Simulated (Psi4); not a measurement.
# CH4AlClO (SMILES C[O][AlH][Cl]) at B3LYP/6-31G(d) (spherical functions)

Aim: the vertical singlet–triplet gap of CH4AlClO at B3LYP/6-31G* (spherical functions), from 2 runs. 

Program for the calculation: Psi4 1.11.

## Step 1: The molecule

CH4AlClO has 8 atoms, charge 0, and is taken as a singlet. As SMILES, `C[O][AlH][Cl]`. The coordinates come from a PBE0-D4/def2-TZVP relaxation. This is one conformer, not always the lowest.

Bond lengths: C1–O2 1.400 Å, O2–Al3 1.672 Å, Al3–Cl4 2.097 Å, C1–H5 1.094 Å, C1–H6 1.096 Å, C1–H7 1.094 Å, Al3–H8 1.563 Å. Angles: C1–O2–Al3 136.5°, O2–Al3–Cl4 118.9°, O2–C1–H5 109.9°, O2–C1–H6 112.3°, O2–C1–H7 109.8°, O2–Al3–H8 119.8°, Cl4–Al3–H8 121.3°, H5–C1–H6 108.3°, H5–C1–H7 108.0°, H6–C1–H7 108.3°.

## Step 2: Energy and gradient at B3LYP/6-31G(d) (spherical functions)

File calc.dat:

```
memory 2.2 GB

molecule m {
  0 1
  C
  O 1 1.399641
  Al 2 1.672278 1 136.49692
  Cl 3 2.096715 2 118.94137 1 -0.00159
  H 1 1.094322 2 109.86062 3 -120.25771
  H 1 1.095722 5 108.32923 2 -123.03375
  H 1 1.094272 5 108.04102 6 -117.15187
  H 3 1.563265 2 119.76069 1 179.99979
  units angstrom
  symmetry c1
  no_reorient
  no_com
}

set puream true
set e_convergence 1e-09
set d_convergence 1e-08
set scf_type pk
set dft_radial_points 99
set dft_spherical_points 590

e = gradient("b3lyp/6-31G*")
print_variables()
```

The run is started by

```console
psi4 -n 1 calc.dat calc.out
```

calc.out:

```text
[...]
  Running in c1 symmetry.
[...]
  Nuclear repulsion =  196.040747010060784
[...]
  Multiplicity = 1
[...]
  Nalpha       = 24
  Nbeta        = 24
[...]
    Number of basis functions: 72
[...]
   @RKS iter   1:  -818.22207951062194   -3.75192e-01   1.01353e-02 ADIIS/DIIS
[...]
   @RKS iter  12:  -818.46615367176491   -4.54747e-13   1.61076e-09 DIIS
[...]
    Orbital Energies [Eh]
    ---------------------
    Doubly Occupied:
       1A   -101.509612     2A    -56.069311     3A    -19.141027
       4A    -10.228897     5A     -9.443992     6A     -7.203008
       7A     -7.199495     8A     -7.198769     9A     -4.166186
      10A     -2.722240    11A     -2.718480    12A     -2.715203
      13A     -1.002217    14A     -0.809736    15A     -0.682586
      16A     -0.493091    17A     -0.451906    18A     -0.450039
      19A     -0.408051    20A     -0.349793    21A     -0.334352
      22A     -0.321821    23A     -0.301925    24A     -0.296642
[...]
  @RKS Final Energy:  -818.46615367176491
   => Energetics <=
    Nuclear Repulsion Energy =            196.0407470100607839
    One-Electron Energy =               -1520.5903033904273798
    Two-Electron Energy =                 556.5350795685251342
    DFT Exchange-Correlation Energy =     -50.4516768599235093
    Empirical Dispersion Energy =           0.0000000000000000
    VV10 Nonlocal Energy =                  0.0000000000000000
    Total Energy =                       -818.4661536717649142
[...]
 Multipole Moments:
 ------------------------------------------------------------------------------------
     Multipole            Electronic (a.u.)      Nuclear  (a.u.)        Total (a.u.)
 ------------------------------------------------------------------------------------
 L = 1.  Multiply by 2.5417464519 to convert [e a0] to [Debye]
 Dipole X            :         -0.0001185            0.0001555            0.0000371
 Dipole Y            :         -5.8362559            6.2636155            0.4273596
 Dipole Z            :          4.6888886           -4.9931506           -0.3042620
 Magnitude           :                                                    0.5246061
[...]
  -Total Gradient:
     Atom            X                  Y                   Z
    ------   -----------------  -----------------  -----------------
       1        0.000001724693     0.000360575563     0.006157838312
       2       -0.000009357070    -0.008356133097     0.000014836778
       3       -0.000001360166     0.001997873548    -0.009075501226
       4        0.000004088564     0.006860564912     0.001206107127
       5       -0.001592162315    -0.001053472960     0.000759952819
       6        0.000002921995     0.001518345961     0.001099450949
       7        0.001594494348    -0.001081187745     0.000769935555
       8       -0.000000371951    -0.000258903854    -0.000923213844
[...]
```

Run time: 14 s. Hardware: 1 thread of Intel Xeon 6975P-C (Granite Rapids), shared host; peak memory 1 GiB.

## Step 3: The triplet at the same level

File ch4alclo.json:

```json
{
 "schema_name": "qcschema_input",
 "schema_version": 1,
 "molecule": {
  "schema_name": "qcschema_molecule",
  "schema_version": 2,
  "symbols": ["C", "O", "Al", "Cl", "H", "H", "H", "H"],
  "geometry": [0.24982179, 2.36329149, 0.49699797, 1.21944027, 0.09826576, -0.46487263, 0.19539768, -2.87181679, -0.80615716, -3.45630908, -3.79419211, 0.42405454, 0.22374357, 3.80288485, -0.9873819, -1.67524221, 2.14710682, 1.22832198, 1.45546706, 3.04737235, 2.03145558, 1.96153572, -4.90062676, -2.02748716],
  "molecular_charge": 0,
  "molecular_multiplicity": 3,
  "fix_symmetry": "c1",
  "fix_com": true,
  "fix_orientation": true
 },
 "driver": "gradient",
 "model": {
  "method": "b3lyp",
  "basis": "6-31G*"
 },
 "keywords": {
  "reference": "uks",
  "puream": true,
  "e_convergence": 1e-09,
  "d_convergence": 1e-08,
  "scf_type": "pk",
  "dft_radial_points": 99,
  "dft_spherical_points": 590,
  "maxiter": 100,
  "scf_properties": ["MAYER_INDICES", "QUADRUPOLE", "DIPOLE"]
 }
}
```

The run is started by

```console
psi4 --qcschema ch4alclo.json -n 1 --memory 2200MB
```

stdout:

```text
[...]
  Running in c1 symmetry.
[...]
  Nuclear repulsion =  196.040773544781587
[...]
  Multiplicity = 3
[...]
  Nalpha       = 25
  Nbeta        = 23
[...]
    Number of basis functions: 72
[...]
   @UKS iter   1:  -817.92536197283619   -7.84735e-02   1.04982e-02 ADIIS/DIIS
[...]
   @UKS iter  28:  -818.23994667177612   -4.20641e-12   6.34422e-09 DIIS
[...]
   @S^2 Observed:                2.004069637E+00
[...]
  @UKS Final Energy:  -818.23994667177612
   => Energetics <=
    Nuclear Repulsion Energy =            196.0407735447815867
    One-Electron Energy =               -1519.2078125930515853
    Two-Electron Energy =                 555.2856880751756989
    DFT Exchange-Correlation Energy =     -50.3585956986818459
    Empirical Dispersion Energy =           0.0000000000000000
    VV10 Nonlocal Energy =                  0.0000000000000000
    Total Energy =                       -818.2399466717761243
[...]
 Multipole Moments:
 ------------------------------------------------------------------------------------
     Multipole            Electronic (a.u.)      Nuclear  (a.u.)        Total (a.u.)
 ------------------------------------------------------------------------------------
 L = 1.  Multiply by 2.5417464519 to convert [e a0] to [Debye]
 Dipole X            :         43.0737357          -42.9971275            0.0766082
 Dipole Y            :         84.6661504          -82.7722719            1.8938785
 Dipole Z            :          4.2457616           -3.7632006            0.4825610
 Magnitude           :                                                    1.9558910
 L = 2.  Multiply by 1.3450342976 to convert [e a0^2] to [Debye ang]
 Quadrupole XX       :       -255.6431956          224.6728216          -30.9703740
 Quadrupole XY       :       -212.2459579          212.2189953           -0.0269627
[...]
  -Total Gradient:
     Atom            X                  Y                   Z
    ------   -----------------  -----------------  -----------------
       1        0.009410870885     0.017488532247    -0.007786968862
       2       -0.019178569054    -0.095175778611    -0.007664027656
       3        0.004253205788     0.072211110269     0.018781748000
       4        0.025114002943     0.002841486338    -0.009549500411
       5       -0.006785105578    -0.001577212573     0.006781392788
       6       -0.000161807557     0.002074214996     0.000331226361
       7       -0.006873905699    -0.002294915490    -0.000958206706
       8       -0.005786179626     0.004416540066     0.000063336863
[...]
```

The result, in JSON:

```text
{
 "driver": "gradient",
 "model": {
  "method": "b3lyp",
  "basis": "6-31G*"
 },
 "success": true,
 "return_result": [0.009410870884575684, 0.01748853224726514, -0.0077869688620560065, -0.01917856905426818, -0.09517577861074172, -0.007664027655616676, 0.004253205788048969, 0.07221111026855088, 0.01878174800047276, 0.02511400294256229, 0.0028414863377445518, -0.009549500411040128, -0.0067851055783114764, -0.001577212572961062, 0.006781392787855445, -0.00016180755676878378, 0.0020742149963417014, 0.00033122636128279925, -0.006873905699409891, -0.0022949154896252863, -0.0009582067058715726, -0.0057861796262931725, 0.004416540066356514, 6.333686273103656e-05],
 "properties": {
  "calcinfo_nbasis": 72,
  "calcinfo_nmo": 72,
  "calcinfo_nalpha": 25,
  "calcinfo_nbeta": 23,
  "calcinfo_natom": 8,
  "nuclear_repulsion_energy": 196.0407735447816,
  "return_energy": -818.2399466717761,
  "return_gradient": [0.009410870884575684, 0.01748853224726514, -0.0077869688620560065, -0.01917856905426818, -0.09517577861074172, -0.007664027655616676, 0.004253205788048969, 0.07221111026855088, 0.01878174800047276, 0.02511400294256229, 0.0028414863377445518, -0.009549500411040128, -0.0067851055783114764, -0.001577212572961062, 0.006781392787855445, -0.00016180755676878378, 0.0020742149963417014, 0.00033122636128279925, -0.006873905699409891, -0.0022949154896252863, -0.0009582067058715726, -0.0057861796262931725, 0.004416540066356514, 6.333686273103656e-05],
  "scf_one_electron_energy": -1519.2078125930516,
  "scf_two_electron_energy": 555.2856880751757,
  "scf_xc_energy": -50.358595698681846,
  "scf_dipole_moment": [0.07660821774870641, 1.8938785099263384, 0.482560996949831],
  "scf_total_energy": -818.2399466717761,
  "scf_total_gradient": [0.009410870884575684, 0.01748853224726514, -0.0077869688620560065, -0.01917856905426818, -0.09517577861074172, -0.007664027655616676, 0.004253205788048969, 0.07221111026855088, 0.01878174800047276, 0.02511400294256229, 0.0028414863377445518, -0.009549500411040128, -0.0067851055783114764, -0.001577212572961062, 0.006781392787855445, -0.00016180755676878378, 0.0020742149963417014, 0.00033122636128279925, -0.006873905699409891, -0.0022949154896252863, -0.0009582067058715726, -0.0057861796262931725, 0.004416540066356514, 6.333686273103656e-05],
  "scf_iterations": 28
 }
}
```

It took 37 s on 1 thread of Intel Xeon 6975P-C (Granite Rapids), shared host; peak memory 1 GiB.

## Step 4: Results

Level: B3LYP/6-31G* (spherical functions).

| quantity | value |
| --- | --- |
| singlet: total energy | -818.46615 Eh |
| singlet: dipole moment | 1.33 D |
| singlet: HOMO energy | -8.07 eV |
| singlet: LUMO energy | -0.85 eV |
| singlet: HOMO–LUMO gap | 7.23 eV |
| singlet: largest force on an atom | 0.478 eV/Å |
| triplet: total energy | -818.23995 Eh |
| triplet: dipole moment | 4.97 D |
| triplet: HOMO energy (highest over α and β) | -2.45 eV |
| triplet: ⟨S²⟩ | 2.004 |
| triplet: largest force on an atom | 5.008 eV/Å |
| vertical energy of the triplet above the singlet | 6.155 eV |

What this shows: At this shape the triplet lies 6.16 eV (142 kcal/mol) above the singlet. The largest force (singlet) is 0.48 eV/Å: the shape isn't a stationary point for this species at this level.
